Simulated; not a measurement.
# Zr2Re: one candidate structure, part 2 of 2

Where does Zr2Re go from the start given, cubic Laves (C15) type (Fd-3m, No. 227)?

DFT PBE, scalar-relativistic, plane waves, PAW.

### Step 4. Full relaxation

input.yaml

```yaml
crystal:
  lattice:
    - [0.0, 3.8795060395, 3.8795060395]
    - [3.8795060395, 0.0, 3.8795060395]
    - [3.8795060395, 3.8795060395, 0.0]
  atoms:
    - { symbol: Zr, position: [0.125, 0.125, 0.125] }
    - { symbol: Zr, position: [0.625, 0.125, 0.125] }
    - { symbol: Zr, position: [0.125, 0.125, 0.625] }
    - { symbol: Zr, position: [0.125, 0.625, 0.125] }
    - { symbol: Re, position: [0.5, 0.5, 0.5] }
    - { symbol: Re, position: [0.75, 0.75, 0.75] }
basis:
  ecutwfc: 420
kpoints:
  mp_grid: { grid: [8, 8, 8] }
hamiltonian:
  xc: pbe
scf:
  occupations: { method: gaussian, width: 0.1 }
output:
  forces: true
  stress: true
  eigenvalues: true
  write_density: true
  write_potential: true
  elf: true
  volumetric_format: npy
relax:
  adjacent_minimum: "off"
  f_tol: 0.01
  max_steps: 80
  cell: { stress_tol: 0.05 }
```

Run with:

```sh
dft run input.yaml --threads 1 --pin off --max-ram 2560MiB --backend cpu --events-out ev --progress --plain --runs-dir out
```

What it wrote:

```text
Warning: RAYON_NUM_THREADS=1 ignored (pool sized by the plan → 1); use --threads N
Engine: dft, aarch64-unknown-linux-gnu
Pseudopotentials: kind: paw
Pseudopotential: Zr, paw, valence charge 12, recommended cutoff 420 eV (normal), Zr.paw
Pseudopotential: Re, paw, valence charge 15, recommended cutoff 420 eV (normal), Re.paw
Functional definition: PBE
  parameter kappa = 0.804
  parameter beta = 0.06672455060314922
  exchange = pbe_x(kappa = kappa, mu = beta*pi^2/3)
  correlation = pbe_c(beta = beta)
Crystal: 6 atoms, lattice volume = 116.778 Å³
Basis set: ecut = 420 eV, 2277 PW (Γ), exchange–correlation on 80×80×80 points (8 copies of the dense FFT grid, shifted against one another)
Bands: 47, of which v1, the nominal top of the filled ones, is band 39 counted from 1 (38 counted from 0)
Symmetry: 48 space group operations
Space group: Fd-3m (ITA 227), of the structure as read, at distance tolerance 4.9e-5 Å
k-points: 29 of 512
Non-local potential: Zr, projectors of the file, l = 0: 3, l = 1: 2, l = 2: 2, l = 3: 2
Non-local potential: Re, projectors of the file, l = 0: 3, l = 1: 2, l = 2: 2, l = 3: 1
PAW form: soft (Blöchl's): semilocal exchange-correlation on the pseudo side does not see the compensation charge
PAW one-centre angular grid: Zr, 590 points (default); XC on 64 Gauss nodes
PAW one-centre angular grid: Re, 590 points (default); XC on 64 Gauss nodes
Initial density: superposition of atomic densities (neutral atoms: chi_scale 0, normalization atom), corrected by the library's trained network
Initial wavefunctions: pseudopotential atomic-orbital guess
Functional: x = pbe(κ = 0.804, μ = 0.2195149727645171), c = pbe(β = 0.06672455060314922)
SCF iter   1: F=—  HF=-38467.190782 eV  |F-HF|=—  |Δ(HF+E_count)|=         —  Δρ=2.21e-2  dr2=1.23e0  ethr=1.77e-3  ⟨swp⟩=4.7  Hψ=4478  notcnv=0
preconditioner: auto → Kerker (q_TF=auto, 2.551 Å⁻¹)  [metal: Δε(μ)=0.006 eV  Ē_g=3.294 eV  σ=0.100 eV  W_gap=0.03  n_scr=26 (ndim 8)  ℏωp=18.8 eV  f_vac=0.000  D(μ)=3.92/eV (n_scr^D=26)]
SCF iter   2: F=—  HF=-38467.097900 eV  |F-HF|=—  |Δ(HF+E_count)|=   9.29e-2  Δρ=1.05e-2  dr2=2.64e-1  ethr=1.58e-3  ⟨swp⟩=1.0  Hψ=1595  notcnv=0  defer=3
SCF iter   3: F=—  HF=-38467.069009 eV  |F-HF|=—  |Δ(HF+E_count)|=   2.89e-2  Δρ=1.25e-3  dr2=1.77e-3  ethr=3.38e-4  ⟨swp⟩=2.0  Hψ=1730  notcnv=0  defer=13
SCF iter   4: F=—  HF=-38467.068852 eV  |F-HF|=—  |Δ(HF+E_count)|=   1.57e-4  Δρ=3.62e-4  dr2=2.87e-4  ethr=2.27e-6  ⟨swp⟩=2.0  Hψ=2078  notcnv=0  defer=13
SCF iter   5: F=—  HF=-38467.068820 eV  |F-HF|=—  |Δ(HF+E_count)|=   3.20e-5  Δρ=4.57e-5  dr2=2.14e-6  ethr=3.68e-7  ⟨swp⟩=2.0  Hψ=1588  notcnv=0  defer=13
SCF iter   6: F=—  HF=-38467.068816 eV  |F-HF|=—  |Δ(HF+E_count)|=   4.09e-6  Δρ=1.04e-5  dr2=1.22e-7  ethr=1.28e-10  ⟨swp⟩=13.8  Hψ=9933  notcnv=0
SCF iter   7: F=-38467.068816 eV  HF=-38467.068816 eV  |F-HF|=8.65e-9  |Δ(HF+E_count)|=   1.94e-8  Δρ=2.22e-6  dr2=1.12e-8  ethr=1.28e-10  ⟨swp⟩=7.3  Hψ=7477  notcnv=0
SCF 1 converged in 7 iterations: F = -38467.068816 eV  dr2 = 1.12e-8
relax step   1: F+E_penalty+E_count = -38467.06881575 eV  Δ(F+E_penalty+E_count) = +0.000e0 eV  max|allowed force component| = 1.272e-17 eV/Å  Δτ_max = 0.0000 Å  P = +0.586 GPa  Ω = 116.778 Å³  (7 SCF iters, dr2 threshold 1.00e-7 eV, accepted)
Crystal: 6 atoms, lattice volume = 118.000 Å³
Initial density: handed on by an earlier stage of this run
Initial wavefunctions: those handed on with the density
iter 1 solved again at ethr=6.70e-5 eV; its pass at ethr=3.10e-3 eV (dr2=5.23e-2 eV) is discarded
SCF iter   1: F=—  HF=-38467.071515 eV  |F-HF|=—  |Δ(HF+E_count)|=         —  Δρ=3.66e-3  dr2=5.37e-2  ethr=6.70e-5  ⟨swp⟩=1.0  Hψ=4943  notcnv=0
preconditioner: auto → Kerker (q_TF=auto, 2.546 Å⁻¹)  [metal: Δε(μ)=0.036 eV  Ē_g=3.241 eV  σ=0.100 eV  W_gap=0.20  n_scr=26 (ndim 8)  ℏωp=18.7 eV  f_vac=0.000  D(μ)=4.68/eV (n_scr^D=50)]
SCF iter   2: F=—  HF=-38467.068273 eV  |F-HF|=—  |Δ(HF+E_count)|=   3.24e-3  Δρ=1.70e-3  dr2=1.22e-2  ethr=6.70e-5  ⟨swp⟩=1.0  Hψ=1363  notcnv=0
SCF iter   3: F=—  HF=-38467.067331 eV  |F-HF|=—  |Δ(HF+E_count)|=   9.42e-4  Δρ=2.15e-4  dr2=4.58e-5  ethr=1.56e-5  ⟨swp⟩=1.3  Hψ=1383  notcnv=0
SCF iter   4: F=—  HF=-38467.067334 eV  |F-HF|=—  |Δ(HF+E_count)|=   2.10e-6  Δρ=3.39e-5  dr2=1.09e-6  ethr=5.87e-8  ⟨swp⟩=2.0  Hψ=2223  notcnv=0
iter 5 did not close the SCF: its close was put off for the readings that it lacked (scf_convergence_deferred on its scf_iter line)
SCF iter   5: F=-38467.067334 eV  HF=-38467.067334 eV  |F-HF|=1.26e-8  |Δ(HF+E_count)|=   8.74e-8  Δρ=8.08e-6  dr2=6.66e-8  ethr=1.40e-9  ⟨swp⟩=2.2  Hψ=1954  notcnv=0
SCF iter   6: F=-38467.067334 eV  HF=-38467.067334 eV  |F-HF|=2.01e-9  |Δ(HF+E_count)|=   6.85e-9  Δρ=1.74e-6  dr2=4.41e-9  ethr=8.53e-11  ⟨swp⟩=6.3  Hψ=8213  notcnv=0
SCF 2 converged in 6 iterations: F = -38467.067334 eV  dr2 = 4.41e-9
relax step   2: F+E_penalty+E_count = -38467.06733366 eV  Δ(F+E_penalty+E_count) = +1.482e-3 eV  max|allowed force component| = 2.660e-17 eV/Å  Δτ_max = 0.0000 Å  P = -0.844 GPa  Ω = 118.000 Å³  energy of the carried Pulay correction = -4.483e-4 eV  (6 SCF iters, dr2 threshold 6.00e-7 eV, rejected (line search))
Crystal: 6 atoms, lattice volume = 117.275 Å³
iter 1 solved again at ethr=2.35e-5 eV; its pass at ethr=3.10e-3 eV (dr2=1.83e-2 eV) is discarded
SCF iter   1: F=—  HF=-38467.070963 eV  |F-HF|=—  |Δ(HF+E_count)|=         —  Δρ=2.13e-3  dr2=1.80e-2  ethr=2.35e-5  ⟨swp⟩=1.0  Hψ=4826  notcnv=0
preconditioner: auto → Kerker (q_TF=auto, 2.549 Å⁻¹)  [metal: Δε(μ)=0.030 eV  Ē_g=3.259 eV  σ=0.100 eV  W_gap=0.17  n_scr=26 (ndim 8)  ℏωp=18.8 eV  f_vac=0.000  D(μ)=4.52/eV (n_scr^D=26)]
SCF iter   2: F=—  HF=-38467.069848 eV  |F-HF|=—  |Δ(HF+E_count)|=   1.11e-3  Δρ=9.82e-4  dr2=4.05e-3  ethr=2.31e-5  ⟨swp⟩=1.0  Hψ=1363  notcnv=0
SCF iter   3: F=—  HF=-38467.069531 eV  |F-HF|=—  |Δ(HF+E_count)|=   3.17e-4  Δρ=1.25e-4  dr2=1.44e-5  ethr=5.19e-6  ⟨swp⟩=1.3  Hψ=1391  notcnv=0
SCF iter   4: F=—  HF=-38467.069531 eV  |F-HF|=—  |Δ(HF+E_count)|=   1.82e-7  Δρ=2.06e-5  dr2=5.52e-7  ethr=1.84e-8  ⟨swp⟩=2.4  Hψ=2295  notcnv=0
SCF iter   5: F=—  HF=-38467.069531 eV  |F-HF|=—  |Δ(HF+E_count)|=   2.19e-7  Δρ=4.96e-6  dr2=2.61e-8  ethr=7.08e-10  ⟨swp⟩=2.0  Hψ=1620  notcnv=0
SCF iter   6: F=—  HF=-38467.069531 eV  |F-HF|=—  |Δ(HF+E_count)|=   1.99e-9  Δρ=1.02e-6  dr2=1.55e-9  ethr=3.35e-11  ⟨swp⟩=2.0  Hψ=2002  notcnv=0
SCF iter   7: F=-38467.069531 eV  HF=-38467.069531 eV  |F-HF|=1.46e-11  |Δ(HF+E_count)|=  2.18e-11  Δρ=1.47e-7  dr2=3.44e-11  ethr=1.00e-12  ⟨swp⟩=5.3  Hψ=6749  notcnv=0
SCF 3 converged in 7 iterations: F = -38467.069531 eV  dr2 = 3.44e-11
relax step   3: F+E_penalty+E_count = -38467.06953122 eV  Δ(F+E_penalty+E_count) = -7.155e-4 eV  max|allowed force component| = 2.467e-17 eV/Å  Δτ_max = 0.0000 Å  P = -0.006 GPa  Ω = 117.275 Å³  energy of the carried Pulay correction = -1.832e-4 eV  (7 SCF iters, accepted)
Initial wavefunctions: pseudopotential atomic-orbital guess (no wavefunctions were taken with the density)
iter 1 solved again at ethr=2.88e-7 eV; its pass at ethr=3.10e-3 eV (dr2=2.24e-4 eV) is discarded
SCF iter   1: F=—  HF=-38467.069764 eV  |F-HF|=—  |Δ(HF+E_count)|=         —  Δρ=1.19e-5  dr2=2.27e-8  ethr=2.88e-7  ⟨swp⟩=3.0  Hψ=7594  notcnv=0
eigensolver tolerance schedule: the retry pair's looser diagonalisation over-reported the residual by 9878.03 of it (diagonalisation noise at 11.05 of the residual, at the tolerance the schedule requests for it); recorded, not acted on — ethr = c·dr2/N_el stays at c = 1.0e-1
preconditioner: auto → Kerker (q_TF=auto, 2.549 Å⁻¹)  [metal: Δε(μ)=0.033 eV  Ē_g=3.260 eV  σ=0.100 eV  W_gap=0.18  n_scr=26 (ndim 8)  ℏωp=18.8 eV  f_vac=0.000  D(μ)=4.54/eV (n_scr^D=26)]
SCF iter   2: F=—  HF=-38467.069760 eV  |F-HF|=—  |Δ(HF+E_count)|=   3.73e-6  Δρ=6.38e-6  dr2=6.08e-9  ethr=2.91e-11  ⟨swp⟩=3.0  Hψ=3255  notcnv=0
SCF iter   3: F=—  HF=-38467.069760 eV  |F-HF|=—  |Δ(HF+E_count)|=   4.23e-9  Δρ=3.93e-7  dr2=6.78e-11  ethr=7.80e-12  ⟨swp⟩=2.0  Hψ=2391  notcnv=0
iter 4 did not close the SCF: its close was put off for the readings that it lacked (scf_convergence_deferred on its scf_iter line)
SCF iter   4: F=-38467.069760 eV  HF=-38467.069760 eV  |F-HF|=2.18e-11  |Δ(HF+E_count)|=  2.18e-11  Δρ=1.48e-7  dr2=1.66e-11  ethr=1.00e-12  ⟨swp⟩=1.0  Hψ=1363  notcnv=0
iter 5 did not close the SCF: its close was put off for the readings that it lacked (scf_convergence_deferred on its scf_iter line)
SCF iter   5: F=-38467.069760 eV  HF=-38467.069760 eV  |F-HF|=0.00e0  |Δ(HF+E_count)|=  2.18e-11  Δρ=1.48e-8  dr2=1.99e-13  ethr=1.00e-12  ⟨swp⟩=1.0  Hψ=1363  notcnv=0
iter 6 did not close the SCF: its close was put off for the readings that it lacked (scf_convergence_deferred on its scf_iter line)
SCF iter   6: F=-38467.069760 eV  HF=-38467.069760 eV  |F-HF|=2.18e-11  |Δ(HF+E_count)|=  7.28e-12  Δρ=3.85e-9  dr2=9.05e-15  ethr=1.00e-12  ⟨swp⟩=1.0  Hψ=1363  notcnv=0
iter 7 did not close the SCF: its close was put off for the readings that it lacked (scf_convergence_deferred on its scf_iter line)
SCF iter   7: F=-38467.069760 eV  HF=-38467.069760 eV  |F-HF|=0.00e0  |Δ(HF+E_count)|=    0.00e0  Δρ=6.11e-10  dr2=5.93e-16  ethr=1.00e-12  ⟨swp⟩=1.0  Hψ=1363  notcnv=0
SCF iter   8: F=-38467.069760 eV  HF=-38467.069760 eV  |F-HF|=0.00e0  |Δ(HF+E_count)|=  7.28e-12  Δρ=9.55e-11  dr2=1.04e-17  ethr=1.00e-12  ⟨swp⟩=2.3  Hψ=3593  notcnv=0
SCF 4 converged in 8 iterations: F = -38467.069760 eV  dr2 = 1.04e-17
relax step   4: F+E_penalty+E_count = -38467.06976020 eV  Δ(F+E_penalty+E_count) = -2.290e-4 eV  max|allowed force component| = 3.200e-17 eV/Å  Δτ_max = 0.0000 Å  P = -0.006 GPa  Ω = 117.275 Å³  stress off target by 5.92e-3 GPa  SCF on the basis re-selected at this cell (its energy is not comparable with the rows above)  (8 SCF iters)
basis re-selected at this cell: Δ(F+E_penalty+E_count) = -2.290e-4 eV, ΔP = -0.000 GPa vs the last step (what re-selecting the basis moved, of the pressure what is left beyond the Pulay correction that the steps carried, after the strain that the cell walked since its last selection, with what the two solves' SCF thresholds leave and, on support functions, any second-order correction that the steps lacked; it is no measure of the basis error at this ecutwfc). This SCF's stress stands 5.92e-3 GPa from its target on what of the cell is left free (relax.cell.stress_tol is 5.00e-2 GPa) and its largest allowed force component is 3.20e-17 eV/Å (relax.f_tol is 1.00e-2 eV/Å): within both
SCF converged after 8 iterations
Free energy (F): -38467.069760 eV
Harris-Foulkes:  -38467.069760 eV  (|F-HF|=0.00e0)
Internal energy: -38467.047036 eV  (E = F + TS)
E sigma→0 (E₀):  -38467.058398 eV
Entropy (-TS):   -0.022724 eV (-3.787 meV/atom)
Fermi energy:    16.567257 eV
--- Per-component energies (eV) ---
  E_band       = -592.340411
  E_kinetic    = 2412.364843
  E_local      = -4281.340548  (includes V_loc(G=0)·N_el)
  E_nonlocal   = 426.730527
  E_hartree    = 1414.706034
  E_xc         = -1451.843792
  E_vxc        = -1368.828993  (∫ρ·V_xc dr)
  E_paw        = -29136.367600  (= ΣΔE_a)
  E_vpaw       = -610.678262  (= ΣTr[D̂ρ^β])
  E_aug_tail   = -0.000046  (compensation charges beyond the density's cutoff)
  E_ewald      = -7851.296454
  E_smearing   = -0.022724  (= −TS)
  E_closure    = 0.000000  (closes the sum)
  Σ components = -38467.069760   (vs F -38467.069760, Δ=0.00e0)
--- Forces (eV/Å), atoms counted from 1 ---
  atom   1  Zr    -0.00000000     0.00000000    -0.00000000
  atom   2  Zr     0.00000000     0.00000000    -0.00000000
  atom   3  Zr    -0.00000000     0.00000000    -0.00000000
  atom   4  Zr    -0.00000000     0.00000000     0.00000000
  atom   5  Re    -0.00000000    -0.00000000    -0.00000000
  atom   6  Re     0.00000000     0.00000000     0.00000000
  max |Σ_I F_I| component: 6.94e-18 eV/Å
--- Stress (GPa, compression-positive) ---
       -0.005918       0.000000      -0.000000
       -0.000000      -0.005918       0.000000
       -0.000000       0.000000      -0.005918
  P = ⅓ Tr σ = -0.0059 GPa (-0.059 kbar)
--- Band table (eV; the first three rows and the last of 29) ---
  k-point 0: bands = ["-63.2706", "-63.2667", "-31.7544", "-31.2250", "-31.2250", "-31.2250", "-25.0597", "-25.0597", "-25.0597", "-25.0220", "-25.0220", "-25.0220", "-11.6904", "-10.2823", "-10.2823", "-10.2823", "-9.8225", "-9.8225", "-8.7805", "-8.7805", "-8.7805", "-8.5917", "-8.5917", "-8.5917", "10.3216", "12.1379", "13.7188", "13.7188", "13.7188", "14.4096", "14.4096", "14.4096", "15.1022", "15.1022", "15.5585", "15.5585", "15.9555", "15.9555", "15.9555", "17.2161", "17.2161", "17.2161", "17.3188", "17.3188", "18.7440", "21.1115", "21.1115"]
  k-point 1: bands = ["-63.2705", "-63.2668", "-31.7403", "-31.2409", "-31.2251", "-31.2251", "-25.0603", "-25.0603", "-25.0594", "-25.0221", "-25.0214", "-25.0214", "-11.6264", "-10.2678", "-10.2520", "-10.2520", "-9.8072", "-9.8072", "-8.8233", "-8.8233", "-8.7804", "-8.6990", "-8.6045", "-8.6045", "10.4904", "12.3067", "13.7828", "13.7828", "13.8151", "14.0533", "14.4332", "14.4332", "15.1826", "15.1826", "15.6229", "15.6229", "15.9162", "15.9619", "15.9619", "17.2086", "17.2086", "17.2217", "17.3122", "17.3122", "19.1309", "21.0064", "21.0064"]
  k-point 2: bands = ["-63.2702", "-63.2671", "-31.7020", "-31.2838", "-31.2253", "-31.2253", "-25.0616", "-25.0616", "-25.0581", "-25.0226", "-25.0201", "-25.0201", "-11.4595", "-10.2115", "-10.1796", "-10.1796", "-9.7493", "-9.7493", "-8.9907", "-8.9603", "-8.9603", "-8.7801", "-8.6218", "-8.6218", "10.9667", "12.6959", "13.4457", "13.9306", "13.9306", "14.0646", "14.5611", "14.5611", "15.2452", "15.2452", "15.7037", "15.7651", "15.7651", "16.0709", "16.0709", "17.0604", "17.0604", "17.2155", "17.5051", "17.5051", "19.2901", "20.3369", "20.3576"]
  k-point 28: bands = ["-63.2686", "-63.2686", "-31.4977", "-31.4977", "-31.2263", "-31.2263", "-25.0656", "-25.0656", "-25.0407", "-25.0407", "-25.0149", "-25.0149", "-10.6056", "-10.6056", "-9.8878", "-9.8878", "-9.5362", "-9.5362", "-9.4750", "-9.4750", "-9.0217", "-9.0217", "-8.8410", "-8.8410", "12.7873", "12.7873", "13.8266", "13.8266", "14.6092", "14.6092", "14.8607", "14.8607", "15.3921", "15.3921", "15.5357", "15.5357", "16.1379", "16.1379", "16.3122", "16.3122", "16.9380", "16.9380", "18.1069", "18.1069", "18.3322", "18.3322", "19.3453"]
--- Relaxed structure (3 steps of the walk, 2 accepted, 1 SCFs on fresh bases) ---
  F+E_penalty+E_count = -38467.06976020 eV   max|allowed force component| = 3.200e-17 eV/Å   (the final SCF, on the basis selected at the relaxed cell)
  cell:  # Å, volume = 117.2754 Å³
    - [-1.3056890834294952e-34, 3.885011959916191, 3.885011959916191]
    - [3.885011959916191, 0.0, 3.885011959916191]
    - [3.885011959916191, 3.885011959916191, 3.184607520559744e-36]
  atoms:
    - { symbol: Zr, position: [0.125, 0.125, 0.125] }
    - { symbol: Zr, position: [0.6250000000000001, 0.125, 0.12499999999999994] }
    - { symbol: Zr, position: [0.125, 0.125, 0.6250000000000001] }
    - { symbol: Zr, position: [0.125, 0.6250000000000001, 0.12499999999999994] }
    - { symbol: Re, position: [0.5, 0.5, 0.5] }
    - { symbol: Re, position: [0.75, 0.75, 0.75] }
```

It took 53 s on 1 thread of Arm Neoverse V1, shared host; peak memory 0.46 GiB.

Step by step:

```csv
step,E - E(step 1) (eV/cell),largest force component (eV/Å),pressure (GPa),volume (Å³)
1,0.0000,0.0000,0.59,116.78
2,0.0015,0.0000,-0.84,118.00
3,-0.0007,0.0000,-0.01,117.28
4,-0.0009,0.0000,-0.01,117.28
```

Step 1 is the start. Step 4 repeats the geometry before it on a plane-wave basis chosen anew for that cell, so its energy need not be comparable with the rows above. Step 2 was tried and not accepted.

Lengths and angles in the start's conventional setting:

|  | before | after | change |
| --- | --- | --- | --- |
| a (Å) | 7.759 | 7.770 | +0.1 % |
| b (Å) | 7.759 | 7.770 | +0.1 % |
| c (Å) | 7.759 | 7.770 | +0.1 % |
| volume (Å³/atom) | 19.46 | 19.55 | +0.4 % |
| shortest distance (Å) | 2.743 | 2.747 | +0.1 % |
| space group (0.01 Å) | Fd-3m | Fd-3m | same |

Forces and stress were held to the start's 48 operations: a distortion of lower symmetry was not tested.

Axes a, b and c in the maps are those of this run's conventional cell (a, b, c = 7.770, 7.770, 7.770 Å).

Density in a lattice plane of the grid's cell (edges 7.77 and 7.77 Å, at 0.125 of the third edge), which holds Zr.

Ten even steps from ' ' (0.17 e/Å³) to '@' (4.03 e/Å³):
```
                        ..            ::**##**::
..                                  ..**@@%%@@**
..                                  ..**@@%%@@**
            ..                        ::**##**::
          ......              ....      ....    
            ..            ::**##**::            
                        ..**@@%%@@**..          
                        ..**@@%%@@**..          
..                        ::**##**::            
....              ....      ....              ..
..            ::**##**::                        
            ..**@@%%@@**..                      
            ..**@@%%@@**..                      
              ::**##**::            ..          
      ....      ....              ......        
  ::**##**::                        ..          
..**@@%%@@**..                                  
..**@@%%@@**..                                  
  ::**##**::            ..                      
    ....              ......              ....  
```
Columns run along the first of these edges and rows up along the second, over one cell in 24 and 20 even steps from the bottom left corner. Atoms in the plane (fractional): Zr at (0.12, 0.12), Zr at (0.62, 0.62), Zr at (0.38, 0.38), Zr at (0.88, 0.88).

ELF in the same plane.

Ten even steps from '0' (0.14) to '9' (0.80):
```
112112344211112441069996
315654333321124641397069
314642112333345651396079
014421111244321121169996
034212321243002320002320
344211112441069996112112
333321124641397069315654
112333345651396079314642
111244321121169996014421
321243002320002320034212
112441069996112112344211
124641397069315654333321
345651396079314642112333
321121169996014421111244
002320002320034212321243
069996112112344211112441
397069315654333321124641
396079314642112333345651
169996014421111244321121
002320034212321243002320
```
Columns run along the first of these edges and rows up along the second, over one cell in 24 and 20 even steps from the bottom left corner. Atoms in the plane (fractional): Zr at (0.12, 0.12), Zr at (0.62, 0.62), Zr at (0.38, 0.38), Zr at (0.88, 0.88).

Both are smooth fields of the valence electrons: close to the nuclei they are not physical.

Outside the cores ELF peaks at 0.58 beside Re, off the lines to its neighbours, 1.7 Å from Re; 0.49 between the atoms, 1.9 Å from Re.

### Step 5. Variant: ecutwfc 40.4 Ry, dispersion d3bj

input.yaml

```yaml
crystal:
  lattice:
    - [0.0, 3.8850119599, 3.8850119599]
    - [3.8850119599, 0.0, 3.8850119599]
    - [3.8850119599, 3.8850119599, 0.0]
  atoms:
    - { symbol: Zr, position: [0.125, 0.125, 0.125] }
    - { symbol: Zr, position: [0.625, 0.125, 0.125] }
    - { symbol: Zr, position: [0.125, 0.125, 0.625] }
    - { symbol: Zr, position: [0.125, 0.625, 0.125] }
    - { symbol: Re, position: [0.5, 0.5, 0.5] }
    - { symbol: Re, position: [0.75, 0.75, 0.75] }
basis:
  ecutwfc: "40.4 Ry"
kpoints:
  mp_grid: { grid: [8, 8, 8] }
hamiltonian:
  xc: pbe
  dispersion: d3bj
scf:
  occupations: { method: gaussian, width: 0.1 }
output:
  forces: true
  eigenvalues: true
  stress: true
```

Run with:

```sh
dft run input.yaml --threads 1 --pin off --max-ram 2560MiB --backend cpu --events-out ev --progress --plain --runs-dir out
```

What it wrote, cut to the lines that bear on the results:

```text
Warning: RAYON_NUM_THREADS=1 ignored (pool sized by the plan → 1); use --threads N
[...]
Pseudopotentials: kind: paw
Pseudopotential: Zr, paw, valence charge 12, recommended cutoff 420 eV (normal), Zr.paw
Pseudopotential: Re, paw, valence charge 15, recommended cutoff 420 eV (normal), Re.paw
Functional definition: PBE
[...]
Crystal: 6 atoms, lattice volume = 117.275 Å³
[...]
  atom   3  Zr     0.00000000    -0.00000000     0.00000000
  atom   4  Zr     0.00000000    -0.00000000    -0.00000000
  atom   5  Re    -0.00000000    -0.00000000     0.00000000
  atom   6  Re    -0.00000000     0.00000000    -0.00000000
[...]
--- Stress (GPa, compression-positive) ---
       -4.991041      -0.000000      -0.000000
        0.000000      -4.991041      -0.000000
        0.000000      -0.000000      -4.991041
  P = ⅓ Tr σ = -4.9910 GPa (-49.910 kbar)
--- Band table (eV; the first three rows and the last of 29) ---
[...]
```

Run time: 16 s. Hardware: 1 thread of Arm Neoverse V1, shared host; peak memory 0.51 GiB.

```
    run     ending                                     energy change  pressure (GPa)  gap (eV)  force (eV/Å)  cycles  time
 step 4  converged                                                 0             0.0      0.00          0.00       -  53 s
variant  converged  -583.4 meV/atom (offset of the dispersion model)            -5.0      0.00          0.00       7  16 s
```

Changing the cutoff and dispersion term moves the energy by -583.4 meV/atom, and the pressure goes from 0.0 to -5.0 GPa.

### Step 6. Results

This closing draws on all 2 parts. Changes of volume or cell count from the first structure of part 1.

Formation energies count from the elements, computed with the same settings in runs not shown here.

| quantity | value |
| --- | --- |
| cell (conventional) | a = 7.770 Å, b = 7.770 Å, c = 7.770 Å, α = 90.00°, β = 90.00°, γ = 90.00° |
| space group | Fd-3m (No. 227) |
| volume | 19.55 Å³/atom |
| gap on the mesh | none (metal) |
| formation energy from the elements | +0.739 eV/atom |

**Reading.** The space group stayed Fd-3m, and from the first guess the volume went from 15.75 to 19.55 Å³/atom. The formation energy of +0.74 eV/atom is positive, so the elements lie lower than this structure; another structure of the compound can lie lower. Spin-orbit coupling is left out for Re.
